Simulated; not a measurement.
# InHgH3: a trial structure relaxed, part 2 of 4

Aim: relax InHgH3 from this start, hexagonal perovskite (2H) type (P6_3/mmc, No. 194), and see where it ends.

DFT PBE, scalar-relativistic, plane waves, PAW. The steps go on from the part before.

**3. Coarse relaxation**

input.yaml reads:

```yaml
crystal:
  lattice:
    - [5.702408677, 0.0, 0.0]
    - [-2.8512043385, 4.938430777, 0.0]
    - [0.0, 0.0, 4.8718624754]
  atoms:
    - { symbol: In, position: [0.0, 0.0, 0.5] }
    - { symbol: In, position: [0.0, 0.0, 0.0] }
    - { symbol: Hg, position: [0.3333333333, 0.6666666667, 0.75] }
    - { symbol: Hg, position: [0.6666666667, 0.3333333333, 0.25] }
    - { symbol: H, position: [0.146, 0.2919999999, 0.25] }
    - { symbol: H, position: [0.854, 0.146, 0.75] }
    - { symbol: H, position: [0.854, 0.7080000001, 0.75] }
    - { symbol: H, position: [0.146, 0.854, 0.25] }
    - { symbol: H, position: [0.7080000001, 0.854, 0.25] }
    - { symbol: H, position: [0.2919999999, 0.146, 0.75] }
basis:
  ecutwfc: 420
kpoints:
  mp_grid: { grid: [6, 6, 4] }
hamiltonian:
  xc: pbe
scf:
  occupations: { method: gaussian, width: 0.1 }
  lower_state_search: "off"
output:
  forces: true
  stress: true
  eigenvalues: true
relax:
  adjacent_minimum: "off"
  f_tol: 0.04
  max_steps: 70
  cell: { stress_tol: 0.4 }
```

Launch:

```sh
$ dft run input.yaml --threads 1 --pin off --max-ram 2560MiB --backend cpu --events-out ev --progress --plain --runs-dir out
```

The log of the run:

```text
Warning: RAYON_NUM_THREADS=1 ignored (pool sized by the plan → 1); use --threads N
Engine: dft, aarch64-unknown-linux-gnu
Pseudopotentials: kind: paw
Pseudopotential: In, paw, valence charge 13, recommended cutoff 420 eV (normal), In.paw
Pseudopotential: Hg, paw, valence charge 20, recommended cutoff 420 eV (normal), Hg.paw
Pseudopotential: H, paw, valence charge 1, recommended cutoff 420 eV (normal), H.paw
Functional definition: PBE
  parameter kappa = 0.804
  parameter beta = 0.06672455060314922
  exchange = pbe_x(kappa = kappa, mu = beta*pi^2/3)
  correlation = pbe_c(beta = beta)
Crystal: 10 atoms, lattice volume = 137.196 Å³
Basis set: ecut = 420 eV, 2705 PW (Γ), exchange–correlation on 80×80×72 points (8 copies of the dense FFT grid, shifted against one another)
Bands: 46, of which v1, the nominal top of the filled ones, is band 36 counted from 1 (35 counted from 0)
Symmetry: 24 space group operations
Space group: P63/mmc (ITA 194), of the structure as read, at distance tolerance 5.2e-5 Å
k-points: 21 of 144
Non-local potential: In, projectors of the file, l = 0: 2, l = 1: 2, l = 2: 2, l = 3: 2
Non-local potential: Hg, projectors of the file, l = 0: 3, l = 1: 2, l = 2: 2, l = 3: 1
Non-local potential: H, projectors of the file, l = 0: 2, l = 1: 1
PAW form: soft (Blöchl's): semilocal exchange-correlation on the pseudo side does not see the compensation charge
PAW one-centre angular grid: In, 590 points (default); XC on 64 Gauss nodes
PAW one-centre angular grid: Hg, 590 points (default); XC on 64 Gauss nodes
PAW one-centre angular grid: H, 110 points (default); XC on 64 Gauss nodes
Initial density: superposition of atomic densities (neutral atoms: chi_scale 0, normalization atom), corrected by the library's trained network
Initial wavefunctions: pseudopotential atomic-orbital guess
Functional: x = pbe(κ = 0.804, μ = 0.2195149727645171), c = pbe(β = 0.06672455060314922)
SCF iter   1: F=—  HF=-38910.179165 eV  |F-HF|=—  |Δ(HF+E_count)|=         —  Δρ=4.81e-3  dr2=6.74e-2  ethr=1.77e-3  ⟨swp⟩=7.0  Hψ=4019  notcnv=0  defer=6
preconditioner: auto → LDOS  [insulator: Δε(μ)=0.268 eV  Ē_g=13.510 eV  σ=0.100 eV  W_gap=0.71  n_scr=26 (ndim 8)  ℏωp=23.7 eV  f_vac=0.022  D(μ)=2.15/eV (n_scr^D=8)  ε∞_Penn≈4.1  β→1.0]
SCF iter   2: F=—  HF=-38910.163887 eV  |F-HF|=—  |Δ(HF+E_count)|=   1.53e-2  Δρ=3.68e-3  dr2=1.64e-2  ethr=9.37e-5  ⟨swp⟩=2.0  Hψ=1610  notcnv=0  defer=62
SCF iter   3: F=—  HF=-38910.159846 eV  |F-HF|=—  |Δ(HF+E_count)|=   4.04e-3  Δρ=1.75e-3  dr2=3.81e-3  ethr=2.28e-5  ⟨swp⟩=2.0  Hψ=1615  notcnv=0  defer=62
SCF iter   4: F=—  HF=-38910.158660 eV  |F-HF|=—  |Δ(HF+E_count)|=   1.19e-3  Δρ=4.47e-4  dr2=2.57e-4  ethr=5.29e-6  ⟨swp⟩=2.0  Hψ=1196  notcnv=0  defer=62
SCF iter   5: F=—  HF=-38910.158588 eV  |F-HF|=—  |Δ(HF+E_count)|=   7.17e-5  Δρ=9.28e-5  dr2=9.65e-6  ethr=3.56e-7  ⟨swp⟩=3.0  Hψ=1635  notcnv=0  defer=62
SCF iter   6: F=—  HF=-38910.158593 eV  |F-HF|=—  |Δ(HF+E_count)|=   5.35e-6  Δρ=1.88e-5  dr2=2.78e-7  ethr=1.34e-8  ⟨swp⟩=3.0  Hψ=1709  notcnv=0  defer=62
SCF iter   7: F=-38910.158593 eV  HF=-38910.158593 eV  |F-HF|=4.13e-9  |Δ(HF+E_count)|=   7.16e-8  Δρ=3.21e-6  dr2=1.14e-8  ethr=1.39e-10  ⟨swp⟩=9.6  Hψ=4097  notcnv=0
SCF 1 converged in 7 iterations: F = -38910.158593 eV  dr2 = 1.14e-8
relax step   1: F+E_penalty+E_count = -38910.15859339 eV  Δ(F+E_penalty+E_count) = +0.000e0 eV  max|allowed force component| = 1.047e0 eV/Å  Δτ_max = 0.0000 Å  P = +16.415 GPa  Ω = 137.196 Å³  (7 SCF iters, dr2 threshold 1.00e-7 eV, accepted)
Crystal: 10 atoms, lattice volume = 151.224 Å³
Basis set: ecut = 420 eV, 2921 PW (Γ), exchange–correlation on 80×80×72 points (8 copies of the dense FFT grid, shifted against one another)
Initial density: handed on by an earlier stage of this run
Initial wavefunctions: those handed on with the density
iter 1 solved again at ethr=2.90e-4 eV; its pass at ethr=3.10e-3 eV (dr2=2.09e-1 eV) is discarded
SCF iter   1: F=—  HF=-38911.480966 eV  |F-HF|=—  |Δ(HF+E_count)|=         —  Δρ=1.14e-2  dr2=2.10e-1  ethr=2.90e-4  ⟨swp⟩=1.5  Hψ=4836  notcnv=0
preconditioner: auto → LDOS  [metal: Δε(μ)=0.013 eV  Ē_g=13.013 eV  σ=0.100 eV  W_gap=0.08  n_scr=26 (ndim 8)  ℏωp=22.6 eV  f_vac=0.033  D(μ)=3.93/eV (n_scr^D=26)  β→1.0]
SCF iter   2: F=—  HF=-38911.418970 eV  |F-HF|=—  |Δ(HF+E_count)|=   6.20e-2  Δρ=4.19e-3  dr2=2.36e-2  ethr=2.90e-4  ⟨swp⟩=2.0  Hψ=1308  notcnv=0
SCF iter   3: F=—  HF=-38911.418075 eV  |F-HF|=—  |Δ(HF+E_count)|=   8.95e-4  Δρ=2.74e-3  dr2=1.05e-2  ethr=3.28e-5  ⟨swp⟩=2.0  Hψ=1841  notcnv=0  defer=1
SCF iter   4: F=—  HF=-38911.415336 eV  |F-HF|=—  |Δ(HF+E_count)|=   2.74e-3  Δρ=8.60e-4  dr2=8.59e-4  ethr=1.45e-5  ⟨swp⟩=2.0  Hψ=1616  notcnv=0  defer=1
SCF iter   5: F=—  HF=-38911.415178 eV  |F-HF|=—  |Δ(HF+E_count)|=   1.57e-4  Δρ=1.21e-4  dr2=1.39e-5  ethr=1.19e-6  ⟨swp⟩=2.0  Hψ=1269  notcnv=0  defer=1
SCF iter   6: F=—  HF=-38911.415184 eV  |F-HF|=—  |Δ(HF+E_count)|=   5.61e-6  Δρ=3.52e-5  dr2=1.70e-6  ethr=1.93e-8  ⟨swp⟩=2.0  Hψ=1496  notcnv=0  defer=1
SCF iter   7: F=-38911.415184 eV  HF=-38911.415184 eV  |F-HF|=1.43e-8  |Δ(HF+E_count)|=   2.61e-7  Δρ=5.65e-6  dr2=4.22e-8  ethr=1.39e-9  ⟨swp⟩=8.8  Hψ=4261  notcnv=0
SCF 2 converged in 7 iterations: F = -38911.415184 eV  dr2 = 4.22e-8
relax step   2: F+E_penalty+E_count = -38911.41518381 eV  Δ(F+E_penalty+E_count) = -1.257e0 eV  max|allowed force component| = 1.474e-1 eV/Å  Δτ_max = 0.0507 Å  P = +6.492 GPa  Ω = 151.224 Å³  energy of the carried Pulay correction = -1.145e-2 eV  (7 SCF iters, dr2 threshold 1.00e-6 eV, accepted)
Crystal: 10 atoms, lattice volume = 172.810 Å³
Basis set: ecut = 420 eV, 3359 PW (Γ), exchange–correlation on 80×80×72 points (8 copies of the dense FFT grid, shifted against one another)
iter 1 solved again at ethr=4.83e-4 eV; its pass at ethr=3.10e-3 eV (dr2=3.48e-1 eV) is discarded
SCF iter   1: F=—  HF=-38912.053502 eV  |F-HF|=—  |Δ(HF+E_count)|=         —  Δρ=1.35e-2  dr2=3.50e-1  ethr=4.83e-4  ⟨swp⟩=1.7  Hψ=5121  notcnv=0
preconditioner: auto → LDOS  [metal: Δε(μ)=0.056 eV  Ē_g=12.663 eV  σ=0.100 eV  W_gap=0.31  n_scr=28 (ndim 8)  ℏωp=21.1 eV  f_vac=0.081  D(μ)=3.51/eV (n_scr^D=20)  β→1.0]
SCF iter   2: F=—  HF=-38911.946008 eV  |F-HF|=—  |Δ(HF+E_count)|=   1.07e-1  Δρ=6.51e-3  dr2=5.44e-2  ethr=4.83e-4  ⟨swp⟩=2.2  Hψ=1542  notcnv=0
SCF iter   3: F=—  HF=-38911.944872 eV  |F-HF|=—  |Δ(HF+E_count)|=   1.14e-3  Δρ=4.19e-3  dr2=2.58e-2  ethr=7.56e-5  ⟨swp⟩=2.0  Hψ=1852  notcnv=0
SCF iter   4: F=—  HF=-38911.938857 eV  |F-HF|=—  |Δ(HF+E_count)|=   6.02e-3  Δρ=9.59e-4  dr2=1.38e-3  ethr=3.58e-5  ⟨swp⟩=2.0  Hψ=1606  notcnv=0
SCF iter   5: F=—  HF=-38911.939014 eV  |F-HF|=—  |Δ(HF+E_count)|=   1.58e-4  Δρ=3.41e-4  dr2=1.28e-4  ethr=1.92e-6  ⟨swp⟩=2.6  Hψ=1521  notcnv=0
SCF iter   6: F=—  HF=-38911.939023 eV  |F-HF|=—  |Δ(HF+E_count)|=   8.34e-6  Δρ=6.23e-5  dr2=5.00e-6  ethr=1.77e-7  ⟨swp⟩=2.0  Hψ=1493  notcnv=0
SCF iter   7: F=—  HF=-38911.939026 eV  |F-HF|=—  |Δ(HF+E_count)|=   3.41e-6  Δρ=2.58e-5  dr2=1.67e-6  ethr=1.39e-9  ⟨swp⟩=9.1  Hψ=4366  notcnv=0
SCF iter   8: F=-38911.939026 eV  HF=-38911.939026 eV  |F-HF|=7.17e-8  |Δ(HF+E_count)|=   3.54e-7  Δρ=5.26e-6  dr2=9.21e-8  ethr=1.39e-9  ⟨swp⟩=4.0  Hψ=2765  notcnv=0
SCF 3 converged in 8 iterations: F = -38911.939026 eV  dr2 = 9.21e-8
relax step   3: F+E_penalty+E_count = -38911.93902581 eV  Δ(F+E_penalty+E_count) = -5.238e-1 eV  max|allowed force component| = 1.209e-2 eV/Å  Δτ_max = 0.0816 Å  P = +2.531 GPa  Ω = 172.810 Å³  energy of the carried Pulay correction = -2.705e-2 eV  (8 SCF iters, dr2 threshold 1.00e-6 eV, accepted)
[... 12 lines left out ...]
relax step   4: F+E_penalty+E_count = -38912.09001634 eV  Δ(F+E_penalty+E_count) = -1.510e-1 eV  max|allowed force component| = 1.206e-1 eV/Å  Δτ_max = 0.1085 Å  P = +0.102 GPa  Ω = 196.419 Å³  energy of the carried Pulay correction = -4.185e-2 eV  (7 SCF iters, dr2 threshold 1.00e-6 eV, accepted)
[... 11 lines left out ...]
relax step   5: F+E_penalty+E_count = -38912.10902231 eV  Δ(F+E_penalty+E_count) = -1.901e-2 eV  max|allowed force component| = 2.843e-2 eV/Å  Δτ_max = 0.0186 Å  P = -0.060 GPa  Ω = 197.286 Å³  energy of the carried Pulay correction = -4.235e-2 eV  (6 SCF iters, dr2 threshold 1.00e-6 eV, accepted)
[... 12 lines left out ...]
relax step   6: F+E_penalty+E_count = -38912.22802331 eV  Δ(F+E_penalty+E_count) = -1.190e-1 eV  max|allowed force component| = 3.326e-2 eV/Å  Δτ_max = 0.0000 Å  P = +0.770 GPa  Ω = 197.286 Å³  stress off target by 7.78e-1 GPa  SCF on the basis re-selected at this cell (its energy is not comparable with the rows above)  (7 SCF iters)
[... 13 lines left out ...]
relax step   7: F+E_penalty+E_count = -38912.27428830 eV  Δ(F+E_penalty+E_count) = -4.626e-2 eV  max|allowed force component| = 4.937e-3 eV/Å  Δτ_max = 0.0446 Å  P = +0.454 GPa  Ω = 209.463 Å³  energy of the carried Pulay correction = -7.268e-3 eV  (7 SCF iters, dr2 threshold 1.00e-6 eV, accepted)
[... 12 lines left out ...]
relax step   8: F+E_penalty+E_count = -38912.30163291 eV  Δ(F+E_penalty+E_count) = -2.734e-2 eV  max|allowed force component| = 3.134e-2 eV/Å  Δτ_max = 0.0572 Å  P = +0.197 GPa  Ω = 228.091 Å³  energy of the carried Pulay correction = -2.006e-2 eV  (7 SCF iters, dr2 threshold 8.12e-7 eV, accepted)
[... 13 lines left out ...]
relax step   9: F+E_penalty+E_count = -38912.30094471 eV  Δ(F+E_penalty+E_count) = +6.882e-4 eV  max|allowed force component| = 1.439e-2 eV/Å  Δτ_max = 0.0235 Å  P = +0.050 GPa  Ω = 238.010 Å³  energy of the carried Pulay correction = -2.769e-2 eV  (8 SCF iters, accepted)
Basis set: ecut = 420 eV, 4657 PW (Γ), exchange–correlation on 96×96×80 points (8 copies of the dense FFT grid, shifted against one another)
iter 1 solved again at ethr=1.73e-7 eV; its pass at ethr=3.10e-3 eV (dr2=1.24e-4 eV) is discarded
SCF iter   1: F=—  HF=-38912.296544 eV  |F-HF|=—  |Δ(HF+E_count)|=         —  Δρ=7.21e-4  dr2=8.83e-5  ethr=1.73e-7  ⟨swp⟩=3.0  Hψ=6472  notcnv=0
preconditioner: auto → LDOS  [metal: Δε(μ)=0.004 eV  Ē_g=12.104 eV  σ=0.100 eV  W_gap=0.02  n_scr=44 (ndim 8)  ℏωp=18.0 eV  f_vac=0.222  D(μ)=5.57/eV (n_scr^D=26)  β→1.0]
SCF iter   2: F=—  HF=-38912.331051 eV  |F-HF|=—  |Δ(HF+E_count)|=   3.45e-2  Δρ=7.56e-5  dr2=1.53e-5  ethr=1.23e-7  ⟨swp⟩=2.0  Hψ=1485  notcnv=0
SCF iter   3: F=—  HF=-38912.331060 eV  |F-HF|=—  |Δ(HF+E_count)|=   8.92e-6  Δρ=6.77e-5  dr2=9.81e-6  ethr=2.12e-8  ⟨swp⟩=2.0  Hψ=1683  notcnv=0
SCF iter   4: F=—  HF=-38912.331040 eV  |F-HF|=—  |Δ(HF+E_count)|=   1.98e-5  Δρ=1.80e-5  dr2=6.56e-7  ethr=1.36e-8  ⟨swp⟩=2.0  Hψ=1419  notcnv=0
SCF iter   5: F=—  HF=-38912.331125 eV  |F-HF|=—  |Δ(HF+E_count)|=   8.49e-5  Δρ=8.24e-6  dr2=1.40e-7  ethr=9.11e-10  ⟨swp⟩=2.0  Hψ=1522  notcnv=0
SCF iter   6: F=—  HF=-38912.331125 eV  |F-HF|=—  |Δ(HF+E_count)|=   5.07e-9  Δρ=2.42e-6  dr2=1.06e-8  ethr=1.94e-10  ⟨swp⟩=2.0  Hψ=1339  notcnv=0
SCF iter   7: F=-38912.331125 eV  HF=-38912.331125 eV  |F-HF|=1.24e-10  |Δ(HF+E_count)|=   1.88e-9  Δρ=1.91e-7  dr2=8.80e-11  ethr=8.89e-12  ⟨swp⟩=4.8  Hψ=3067  notcnv=0
SCF 10 converged in 7 iterations: F = -38912.331125 eV  dr2 = 8.80e-11
relax step  10: F+E_penalty+E_count = -38912.33112492 eV  Δ(F+E_penalty+E_count) = -3.018e-2 eV  max|allowed force component| = 1.211e-2 eV/Å  Δτ_max = 0.0000 Å  P = +0.088 GPa  Ω = 238.010 Å³  stress off target by 1.31e-1 GPa  SCF on the basis re-selected at this cell (its energy is not comparable with the rows above)  (7 SCF iters)
basis re-selected at this cell: Δ(F+E_penalty+E_count) = -3.018e-2 eV, ΔP = +0.038 GPa vs the last step (what re-selecting the basis moved, of the pressure what is left beyond the Pulay correction that the steps carried, after the strain that the cell walked since its last selection, with what the two solves' SCF thresholds leave and, on support functions, any second-order correction that the steps lacked; it is no measure of the basis error at this ecutwfc). The dense FFT grid was sized anew with the basis: this SCF ran on 48×48×40 points, the steps before it on 45×45×40, so part of this shift can come from that change (see relax.cell in the input reference). This SCF's stress stands 1.31e-1 GPa from its target on what of the cell is left free (relax.cell.stress_tol is 4.00e-1 GPa) and its largest allowed force component is 1.21e-2 eV/Å (relax.f_tol is 4.00e-2 eV/Å): within both
SCF converged after 7 iterations
Free energy (F): -38912.331125 eV
Harris-Foulkes:  -38912.331125 eV  (|F-HF|=1.24e-10)
Internal energy: -38912.303255 eV  (E = F + TS)
E sigma→0 (E₀):  -38912.317190 eV
Entropy (-TS):   -0.027870 eV (-2.787 meV/atom)
Fermi energy:    1.758850 eV
--- Per-component energies (eV) ---
  E_band       = -1458.068094
  E_kinetic    = 1773.386724
  E_local      = -11267.409624  (includes V_loc(G=0)·N_el)
  E_nonlocal   = 890.990841
  E_hartree    = 4719.202179
  E_xc         = -918.840948
  E_vxc        = -783.807225  (∫ρ·V_xc dr)
  E_paw        = -28210.125436  (= ΣΔE_a)
  E_vpaw       = -1509.628941  (= ΣTr[D̂ρ^β])
  E_aug_tail   = -0.004352  (compensation charges beyond the density's cutoff)
  E_ewald      = -5899.502638
  E_smearing   = -0.027870  (= −TS)
  E_closure    = -0.000000  (closes the sum)
  Σ components = -38912.331125   (vs F -38912.331125, Δ=0.00e0)
--- Forces (eV/Å), atoms counted from 1 ---
  atom   1  In     0.00000000    -0.00000000    -0.00000000
  atom   2  In     0.00000000    -0.00000000    -0.00000000
  atom   3  Hg     0.00000000    -0.00000000     0.00000000
  atom   4  Hg    -0.00000000     0.00000000    -0.00000000
  atom   5  H      0.00000000     0.01211304    -0.00000000
  atom   6  H     -0.01049020     0.00605652    -0.00000000
  atom   7  H      0.00000000    -0.01211304     0.00000000
  atom   8  H      0.01049020    -0.00605652     0.00000000
  atom   9  H     -0.01049020    -0.00605652     0.00000000
  atom  10  H      0.01049020     0.00605652    -0.00000000
  max |Σ_I F_I| component: 4.34e-18 eV/Å
--- Stress (GPa, compression-positive) ---
        0.130985       0.000000      -0.000000
        0.000000       0.130985       0.000000
       -0.000000       0.000000       0.003285
  P = ⅓ Tr σ = 0.0884 GPa (0.884 kbar)
--- Band table (eV; the first three rows and the last of 21) ---
  k-point 0: bands = ["-110.5611", "-110.5611", "-59.0177", "-59.0177", "-59.0177", "-59.0177", "-59.0120", "-59.0120", "-12.8815", "-12.5030", "-12.5030", "-12.0317", "-12.0317", "-11.9452", "-11.9452", "-11.8125", "-11.8125", "-11.5642", "-6.1062", "-2.8152", "-2.5383", "-2.5383", "-2.4644", "-2.4644", "-2.4638", "-2.4638", "-2.4281", "-2.4251", "-2.4251", "-2.3470", "-1.2748", "-1.2748", "0.1770", "1.0331", "1.2290", "1.7452", "1.7452", "5.4935", "5.4935", "6.5304", "6.5304", "7.0897", "7.4330", "7.4330", "7.5206", "7.7423"]
  k-point 1: bands = ["-110.5611", "-110.5611", "-59.0177", "-59.0177", "-59.0177", "-59.0177", "-59.0120", "-59.0120", "-12.6930", "-12.4121", "-12.4121", "-12.0169", "-12.0169", "-11.9757", "-11.9757", "-11.9050", "-11.9050", "-11.7600", "-5.8446", "-3.7420", "-2.5307", "-2.5307", "-2.4809", "-2.4809", "-2.4466", "-2.4466", "-2.4270", "-2.4232", "-2.4227", "-2.4227", "-0.9451", "-0.9451", "0.3433", "0.9768", "1.1367", "1.1367", "2.8922", "5.2580", "5.2580", "5.8668", "6.3905", "6.8040", "6.8040", "7.9510", "7.9510", "8.7428"]
  k-point 2: bands = ["-110.5611", "-110.5611", "-59.0177", "-59.0177", "-59.0177", "-59.0177", "-59.0120", "-59.0120", "-12.2302", "-12.2302", "-12.1841", "-12.1841", "-12.1841", "-12.1841", "-11.9794", "-11.9794", "-11.9794", "-11.9794", "-5.0421", "-5.0421", "-2.5100", "-2.5100", "-2.5100", "-2.5100", "-2.4269", "-2.4269", "-2.4269", "-2.4269", "-2.4225", "-2.4225", "-0.0297", "-0.0297", "-0.0297", "-0.0297", "0.7187", "0.7187", "5.3828", "5.3828", "5.7911", "5.7911", "5.7911", "5.7911", "6.1856", "6.1856", "10.0044", "10.0044"]
  k-point 20: bands = ["-110.5611", "-110.5611", "-59.0177", "-59.0177", "-59.0177", "-59.0177", "-59.0120", "-59.0120", "-12.2302", "-12.2302", "-12.1841", "-12.1841", "-12.1841", "-12.1841", "-11.9794", "-11.9794", "-11.9794", "-11.9794", "-5.0093", "-5.0093", "-2.4723", "-2.4723", "-2.4664", "-2.4664", "-2.4612", "-2.4612", "-2.4298", "-2.4298", "-2.4198", "-2.4198", "-0.3921", "-0.3921", "-0.2621", "-0.2621", "1.0193", "1.0193", "5.8001", "5.8001", "6.0955", "6.0955", "6.5808", "6.5808", "6.8432", "6.8432", "8.3543", "8.3543"]
--- Relaxed structure (8 steps of the walk, 8 accepted, 2 SCFs on fresh bases) ---
  F+E_penalty+E_count = -38912.33112492 eV   max|allowed force component| = 1.211e-2 eV/Å   (the final SCF, on the basis selected at the relaxed cell)
  cell:  # Å, volume = 238.0102 Å³
    - [7.044247115255846, 3.406993961895572e-33, 1.1356646539651907e-33]
    - [-3.522123557627923, 6.100496952346812, -1.059589547239555e-33]
    - [8.489748867530582e-34, -3.6384638003702505e-34, 5.538546523595951]
  atoms:
    - { symbol: In, position: [-2.3773787420403544e-19, -5.971593087590603e-19, 0.5] }
    - { symbol: In, position: [-2.377378742040363e-19, -5.971593087590608e-19, -1.6225497054279258e-34] }
    - { symbol: Hg, position: [0.33333333333333337, 0.6666666666666669, 0.7500000000000001] }
    - { symbol: Hg, position: [0.666666666666667, 0.33333333333333337, 0.25] }
    - { symbol: H, position: [0.12108888302663381, 0.24217776605326774, 0.25] }
    - { symbol: H, position: [0.8789111169733662, 0.12108888302663383, 0.7500000000000001] }
    - { symbol: H, position: [0.8789111169733662, 0.7578222339467324, 0.7500000000000001] }
    - { symbol: H, position: [0.1210888830266339, 0.8789111169733663, 0.25] }
    - { symbol: H, position: [0.7578222339467324, 0.8789111169733663, 0.25] }
    - { symbol: H, position: [0.24217776605326774, 0.12108888302663383, 0.7500000000000001] }
```

Wall time 1.8 min (1 thread of Arm Neoverse V1, shared host); peak memory 0.55 GiB.

Step by step:

```csv
step,energy from step 1 (eV/cell),largest force component (eV/Å),pressure (GPa),volume (Å³)
1,0.0000,1.0471,16.41,137.20
2,-1.2566,0.1474,6.49,151.22
3,-1.7804,0.0121,2.53,172.81
4,-1.9314,0.1206,0.10,196.42
5,-1.9504,0.0284,-0.06,197.29
6,-2.0694,0.0333,0.77,197.29
7,-2.1157,0.0049,0.45,209.46
8,-2.1430,0.0313,0.20,228.09
9,-2.1424,0.0144,0.05,238.01
10,-2.1725,0.0121,0.09,238.01
```

Step 1 is the start. Steps 6, 10 each repeat the geometry before them on a plane-wave basis chosen anew, so the energy can jump there without any move.

|  | before | after | change |
| --- | --- | --- | --- |
| a (Å) | 5.702 | 7.044 | +23.5 % |
| b (Å) | 5.702 | 7.044 | +23.5 % |
| c (Å) | 4.872 | 5.539 | +13.7 % |
| volume (Å³/atom) | 13.72 | 23.80 | +73.5 % |
| shortest distance (Å) | 1.888 | 2.025 | +7.3 % |
| space group (0.01 Å) | P6_3/mmc | P6_3/mmc | same |

The end holds layers, chains or molecules that no bond joins, and this functional has no dispersion term, so the space between them comes out too large.

The run keeps the 24 symmetry operations of the start, so it could not have lowered the symmetry.

[end of part 2 of 4]
